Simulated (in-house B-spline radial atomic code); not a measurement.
# Og³⁹⁺: excited configurations

Wanted: excitation energies of Og³⁹⁺ as differences of total energies (ΔSCF).

Program: in-house B-spline radial atomic code version 1. Level of theory: Dirac-Hartree-Fock, average of configuration, Fermi nucleus, basis-set limit. These are calculated values, not measurements, unless marked.

### 1 The system

```
element       : oganesson (Z = 118)
charge        : +39
electrons     : 79
configuration : [Xe] 4f14 5d10 5f1
Hamiltonian   : Dirac-Coulomb
nucleus       : Fermi, rms radius 6.135 fm
```

Outer shells as boxes (Hund's rule):

[Xe] 4f14 5d10 5f1
```
[Xe] core
4f [↑↓][↑↓][↑↓][↑↓][↑↓][↑↓][↑↓]
5d [↑↓][↑↓][↑↓][↑↓][↑↓]
5f [↑ ][  ][  ][  ][  ][  ][  ]
```

The boxes draw the filling by Hund's rule, which heavy ions in jj coupling don't follow; these runs average over all states of the configuration.

The configuration is taken from the isoelectronic series, and need not be the lowest at this charge.

The run's settings:

```ini
Z = 118
electrons = 79.0
configuration = [Xe] 4f14 5d10 5f1
hamiltonian = dirac
method = hf
spin_polarised = False
nucleus = fermi
rms_radius = 6.1351936736526005
mass_number = 295
atomic_mass = 295.216178
speed_of_light = 137.035999084
```

From the earlier run of the reference: total energy -54087.902562 hartree. Levels, eight at most:

```csv
orbital,occupation,energy (eV),<r> (bohr)
4f7/2,8,-2525.37,0.2321
5s1/2,2,-2238.08,0.3984
5p1/2,2,-2107.41,0.4002
5p3/2,4,-1757.94,0.4707
5d3/2,4,-1554.32,0.4804
5d5/2,6,-1502.28,0.4983
5f5/2,0.428571,-1268.74,0.5108
5f7/2,0.571429,-1255.01,0.5186
```

### 2 Configuration [Xe] 4f14 5d10 7g1

Settings: those of step 1 with these lines changed.

```diff
@@ -2,3 +2,3 @@
 electrons = 79.0
-configuration = [Xe] 4f14 5d10 5f1
+configuration = [Xe] 4f14 5d10 7g1
 hamiltonian = dirac
```

From the run's result record (rounded, not every field):

```text
{
  "status": "converged",
  "iterations": 9,
  "energy [hartree]": {"total": -54059.6733206, "kinetic": 82850.7427687, "nuclear": -151090.519078, "coulomb": 14874.6805262, "exact_exchange": -694.577536996},
  "breit [hartree]": {"gaunt": 109.3896, "retardation": -10.7839, "frequency_dependence": -3.20008},
  "qed [hartree]": {"uehling": -46.80561, "wichmann_kroll": 3.023214},
  "recoil [hartree]": 0.04409015,
  "orbitals [hartree, bohr; first row names the columns]": [
    ["name", "occ", "eps", "<r>"],
    ["1s1/2", 2.0, -8233.2279, 0.0088237],
    ["2s1/2", 2.0, -1766.6588, 0.036121],
    ["2p1/2", 2.0, -1729.5965, 0.027434],
    ["2p3/2", 4.0, -1186.4355, 0.041967],
    ["3s1/2", 2.0, -518.8088, 0.096695],
    ["3p1/2", 2.0, -499.39121, 0.088733],
    ["3p3/2", 4.0, -365.74904, 0.11447],
    ["3d3/2", 4.0, -334.20901, 0.097368],
    ["3d5/2", 6.0, -313.18955, 0.10411],
    ["4s1/2", 2.0, -187.16247, 0.20702],
    ["4p1/2", 2.0, -177.27074, 0.20178],
    ["4p3/2", 4.0, -137.69288, 0.24635],
    ["4d3/2", 4.0, -122.05488, 0.23679],
    ["4d5/2", 6.0, -116.00169, 0.24805],
    ["5s1/2", 2.0, -83.168074, 0.39762],
    ["5p1/2", 2.0, -78.357385, 0.39939],
    ["5p3/2", 4.0, -65.434121, 0.46921],
    ["4f5/2", 6.0, -95.686699, 0.22664],
    ["4f7/2", 8.0, -93.876987, 0.23182],
    ["5d3/2", 4.0, -57.921386, 0.47851],
    ["5d5/2", 6.0, -55.990549, 0.49625],
    ["7g7/2", 0.44444, -18.091407, 1.399],
    ["7g9/2", 0.55556, -18.057221, 1.4023]
  ],
  "sum_r [bohr^k]": {"-1": 1282.0, "1": 19.37161, "2": 8.85502},
  "energy_minus_base [hartree]": 28.2292411
}
```

It took 1.4 s on 1 thread, shared host.

energy_minus_base is the energy less that of the reference run.

### 3 Configuration [Xe] 4f14 5d9 5f2

Settings: those of step 2 with these lines changed.

```diff
@@ -2,3 +2,3 @@
 electrons = 79.0
-configuration = [Xe] 4f14 5d10 7g1
+configuration = [Xe] 4f14 5d9 5f2
 hamiltonian = dirac
```

From the record:

```text
{
  "status": "converged",
  "iterations": 9,
  "energy [hartree]": {"total": -54078.2671802, "kinetic": 82865.3672321, "nuclear": -151200.484788, "coulomb": 14950.740944, "exact_exchange": -693.890567848},
  "breit [hartree]": {"gaunt": 109.3565, "retardation": -10.77988, "frequency_dependence": -3.19849},
  "qed [hartree]": {"uehling": -46.80487, "wichmann_kroll": 3.023164},
  "recoil [hartree]": 0.04406881,
  "orbitals [hartree, bohr; first row names the columns]": [
    ["name", "occ", "eps", "<r>"],
    ["1s1/2", 2.0, -8232.289, 0.0088237],
    ["2s1/2", 2.0, -1765.6564, 0.03612],
    ["2p1/2", 2.0, -1728.6155, 0.027433],
    ["2p3/2", 4.0, -1185.4118, 0.041965],
    ["3s1/2", 2.0, -517.69013, 0.096695],
    ["3p1/2", 2.0, -498.28177, 0.088732],
    ["3p3/2", 4.0, -364.63923, 0.11448],
    ["3d3/2", 4.0, -333.10294, 0.097377],
    ["3d5/2", 6.0, -312.07955, 0.10412],
    ["4s1/2", 2.0, -186.12014, 0.2071],
    ["4p1/2", 2.0, -176.22248, 0.20186],
    ["4p3/2", 4.0, -136.68974, 0.24648],
    ["4d3/2", 4.0, -121.03533, 0.23724],
    ["4d5/2", 6.0, -114.99139, 0.24858],
    ["5s1/2", 2.0, -82.262083, 0.3982],
    ["5p1/2", 2.0, -77.445336, 0.40004],
    ["5p3/2", 4.0, -64.586621, 0.47054],
    ["4f5/2", 6.0, -94.672655, 0.22685],
    ["4f7/2", 8.0, -92.867577, 0.23205],
    ["5d3/2", 3.6, -57.182925, 0.47992],
    ["5d5/2", 5.4, -55.27118, 0.49778],
    ["5f5/2", 0.85714, -46.620235, 0.5107],
    ["5f7/2", 1.1429, -46.115083, 0.51844]
  ],
  "sum_r [bohr^k]": {"-1": 1282.931, "1": 18.54202, "2": 6.983513},
  "energy_minus_base [hartree]": 9.63538151
}
```

Run time: 1.2 s. Hardware: 1 thread, shared host.

Radial density 4πr²n(r) and radial functions P(r) = rR(r):

```csv
r (bohr),4πr²n,5d5/2,5f7/2
0.00100,105.7,0.0001,0.0000
0.00149,144.9,0.0002,0.0000
0.00221,185.9,0.0006,0.0000
0.00327,219.0,0.0018,0.0000
0.00486,231.0,0.0052,0.0001
0.00721,214.6,0.0149,0.0003
0.0107,188.9,0.0404,0.0011
0.0159,195.9,0.1033,0.0046
0.0236,235.0,0.2385,0.0177
0.0350,229.1,0.4725,0.0610
0.0519,203.3,0.7320,0.1840
0.0771,245.8,0.7031,0.4586
0.114,196.9,0.0014,0.8508
0.170,183.9,-0.9675,0.9856
0.252,152.4,-0.5931,0.2336
0.374,73.15,1.1509,-1.1441
0.555,44.49,1.6148,-1.5650
0.824,4.307,0.5610,-0.6874
1.22,0.02985,0.0445,-0.0824
1.81,5.670e-06,0.0004,-0.0015
```

Clear maxima of the radial density (full grid of the record): 0.0049, 0.029, 0.077, 0.21 bohr.

X-ray form factor of the spherical density:

```csv
sinθ/λ (1/Å),f (electrons)
0,79.000
0.1,78.488
0.2,76.990
0.3,74.607
0.4,71.499
0.6,63.889
0.8,55.729
1,48.227
1.4,36.976
1.8,29.703
2.5,21.054
4,12.884
6,8.409
```

### 4 Configuration [Xe] 4f14 5d9 5f1 7s1

Settings: those of step 3 with these lines changed.

```diff
@@ -2,3 +2,3 @@
 electrons = 79.0
-configuration = [Xe] 4f14 5d9 5f2
+configuration = [Xe] 4f14 5d9 5f1 7s1
 hamiltonian = dirac
```

From the record:

```text
{
  "status": "converged",
  "iterations": 9,
  "energy [hartree]": {"total": -54061.0662917, "kinetic": 82861.6783417, "nuclear": -151114.762465, "coulomb": 14884.578415, "exact_exchange": -692.560583132},
  "breit [hartree]": {"gaunt": 109.3777, "retardation": -10.78157, "frequency_dependence": -3.198646},
  "qed [hartree]": {"uehling": -46.82316, "wichmann_kroll": 3.02422},
  "recoil [hartree]": 0.04409458,
  "orbitals [hartree, bohr; first row names the columns]": [
    ["name", "occ", "eps", "<r>"],
    ["1s1/2", 2.0, -8233.1286, 0.0088238],
    ["2s1/2", 2.0, -1766.572, 0.03612],
    ["2p1/2", 2.0, -1729.5064, 0.027433],
    ["2p3/2", 4.0, -1186.3325, 0.041966],
    ["3s1/2", 2.0, -518.65096, 0.096691],
    ["3p1/2", 2.0, -499.23259, 0.08873],
    ["3p3/2", 4.0, -365.5838, 0.11447],
    ["3d3/2", 4.0, -334.04859, 0.097371],
    ["3d5/2", 6.0, -313.02525, 0.10411],
    ["4s1/2", 2.0, -187.01099, 0.20702],
    ["4p1/2", 2.0, -177.10777, 0.2018],
    ["4p3/2", 4.0, -137.54166, 0.24636],
    ["4d3/2", 4.0, -121.89071, 0.23709],
    ["4d5/2", 6.0, -115.83879, 0.2484],
    ["5s1/2", 2.0, -82.99275, 0.39739],
    ["5p1/2", 2.0, -78.156443, 0.39922],
    ["5p3/2", 4.0, -65.22182, 0.46919],
    ["4f5/2", 6.0, -95.532603, 0.22664],
    ["4f7/2", 8.0, -93.723765, 0.23183],
    ["5d3/2", 3.6, -57.785339, 0.47817],
    ["5d5/2", 5.4, -55.85655, 0.49583],
    ["5f5/2", 0.42857, -47.230234, 0.50771],
    ["5f7/2", 0.57143, -46.718169, 0.51532],
    ["7s1/2", 1.0, -29.094938, 1.0437]
  ],
  "sum_r [bohr^k]": {"-1": 1282.206, "1": 19.0365, "2": 7.85684},
  "energy_minus_base [hartree]": 26.83627
}
```

Wall time 1.4 s (1 thread, shared host).

### 5 [Xe] 4f13 5d10 5f1 6d1

Settings: those of step 4 with these lines changed.

```diff
@@ -2,3 +2,3 @@
 electrons = 79.0
-configuration = [Xe] 4f14 5d9 5f1 7s1
+configuration = [Xe] 4f13 5d10 5f1 6d1
 hamiltonian = dirac
```

From the record:

```text
{
  "status": "converged",
  "iterations": 9,
  "energy [hartree]": {"total": -54028.5166622, "kinetic": 82827.4341057, "nuclear": -150982.777915, "coulomb": 14816.1175905, "exact_exchange": -689.290443131},
  "breit [hartree]": {"gaunt": 109.3804, "retardation": -10.78723, "frequency_dependence": -3.202237},
  "qed [hartree]": {"uehling": -46.8102, "wichmann_kroll": 3.023511},
  "recoil [hartree]": 0.04411044,
  "orbitals [hartree, bohr; first row names the columns]": [
    ["name", "occ", "eps", "<r>"],
    ["1s1/2", 2.0, -8234.1759, 0.0088238],
    ["2s1/2", 2.0, -1767.6902, 0.036122],
    ["2p1/2", 2.0, -1730.6031, 0.027435],
    ["2p3/2", 4.0, -1187.4881, 0.04197],
    ["3s1/2", 2.0, -519.95355, 0.09669],
    ["3p1/2", 2.0, -500.52587, 0.088731],
    ["3p3/2", 4.0, -366.87028, 0.11445],
    ["3d3/2", 4.0, -335.32761, 0.097346],
    ["3d5/2", 6.0, -314.3093, 0.10408],
    ["4s1/2", 2.0, -187.99159, 0.20669],
    ["4p1/2", 2.0, -178.10656, 0.20142],
    ["4p3/2", 4.0, -138.33187, 0.24572],
    ["4d3/2", 4.0, -122.7065, 0.23604],
    ["4d5/2", 6.0, -116.60935, 0.24722],
    ["5s1/2", 2.0, -83.334137, 0.39608],
    ["5p1/2", 2.0, -78.525999, 0.39769],
    ["5p3/2", 4.0, -65.461926, 0.46724],
    ["4f5/2", 5.5714, -96.488543, 0.2255],
    ["4f7/2", 7.4286, -94.661479, 0.23061],
    ["5d3/2", 4.0, -57.959956, 0.47611],
    ["5d5/2", 6.0, -56.004567, 0.49382],
    ["5f5/2", 0.42857, -47.398151, 0.50459],
    ["5f7/2", 0.57143, -46.876859, 0.51224],
    ["6d3/2", 0.4, -34.374054, 0.81957],
    ["6d5/2", 0.6, -33.538437, 0.84129]
  ],
  "sum_r [bohr^k]": {"-1": 1281.087, "1": 19.01665, "2": 7.573519},
  "energy_minus_base [hartree]": 59.3858995
}
```

Wall time 1.4 s (1 thread, shared host).

### 6 [Xe] 4f13 5d10 5f1 8d1

Settings: those of step 5 with these lines changed.

```diff
@@ -2,3 +2,3 @@
 electrons = 79.0
-configuration = [Xe] 4f13 5d10 5f1 6d1
+configuration = [Xe] 4f13 5d10 5f1 8d1
 hamiltonian = dirac
```

From the record:

```text
{
  "status": "converged",
  "iterations": 9,
  "energy [hartree]": {"total": -54011.4424601, "kinetic": 82810.243228, "nuclear": -150899.155626, "coulomb": 14766.3873342, "exact_exchange": -688.91739667},
  "breit [hartree]": {"gaunt": 109.3638, "retardation": -10.78424, "frequency_dependence": -3.202295},
  "qed [hartree]": {"uehling": -46.81092, "wichmann_kroll": 3.023557},
  "recoil [hartree]": 0.04409643,
  "orbitals [hartree, bohr; first row names the columns]": [
    ["name", "occ", "eps", "<r>"],
    ["1s1/2", 2.0, -8234.8898, 0.0088238],
    ["2s1/2", 2.0, -1768.4001, 0.036122],
    ["2p1/2", 2.0, -1731.3151, 0.027435],
    ["2p3/2", 4.0, -1188.1947, 0.041969],
    ["3s1/2", 2.0, -520.63307, 0.096688],
    ["3p1/2", 2.0, -501.20873, 0.088728],
    ["3p3/2", 4.0, -367.5423, 0.11444],
    ["3d3/2", 4.0, -336.00623, 0.097341],
    ["3d5/2", 6.0, -314.98498, 0.10407],
    ["4s1/2", 2.0, -188.63118, 0.20667],
    ["4p1/2", 2.0, -178.747, 0.2014],
    ["4p3/2", 4.0, -138.95996, 0.24567],
    ["4d3/2", 4.0, -123.3355, 0.23599],
    ["4d5/2", 6.0, -117.23502, 0.24716],
    ["5s1/2", 2.0, -83.910843, 0.39589],
    ["5p1/2", 2.0, -79.100456, 0.39749],
    ["5p3/2", 4.0, -66.015967, 0.46684],
    ["4f5/2", 5.5714, -97.122783, 0.22542],
    ["4f7/2", 7.4286, -95.29421, 0.23053],
    ["5d3/2", 4.0, -58.507869, 0.47556],
    ["5d5/2", 6.0, -56.546892, 0.49319],
    ["5f5/2", 0.42857, -47.941597, 0.50353],
    ["5f7/2", 0.57143, -47.41793, 0.51115],
    ["8d3/2", 0.4, -16.964006, 1.7081],
    ["8d5/2", 0.6, -16.680391, 1.7381]
  ],
  "sum_r [bohr^k]": {"-1": 1280.378, "1": 19.89872, "2": 10.11427},
  "energy_minus_base [hartree]": 76.4601016
}
```

Run time: 1.5 s. Hardware: 1 thread, shared host.

### 7 The excitation energies

| net move | configuration | energy above the reference (eV) | largest <r> (bohr) |
| --- | --- | --- | --- |
| 5d → 5f | [Xe] 4f14 5d9 5f2 | 262.19 | 0.518 |
| 5d → 7s | [Xe] 4f14 5d9 5f1 7s1 | 730.25 | 1.04 |
| 5f → 7g | [Xe] 4f14 5d10 7g1 | 768.16 | 1.40 |
| 4f → 6d | [Xe] 4f13 5d10 5f1 6d1 | 1615.97 | 0.841 |
| 4f → 8d | [Xe] 4f13 5d10 5f1 8d1 | 2080.59 | 1.74 |

Quantum defects of the promoted electron, δ = n − ζ/√(−2ε) with ζ = 40 and ε its orbital energy in hartree:

| promotion | δ |
| --- | --- |
| 5d → 7s | 1.756 |
| 5f → 7g | 0.347 |
| 4f → 6d | 1.140 |
| 4f → 8d | 1.098 |

The lowest of them is 5d → 5f at 262.19 eV and the highest 4f → 8d at 2080.59 eV. Koopmans' estimate of the ionisation threshold is 1255.01 eV; 2 configurations exceed it by over 2 % and could autoionise. Two partly filled shells share a symmetry and can mix in the average, which may lower the energy, for: 4f → 6d; 4f → 8d. These are averages over configurations, without correlation, not spectroscopic levels.
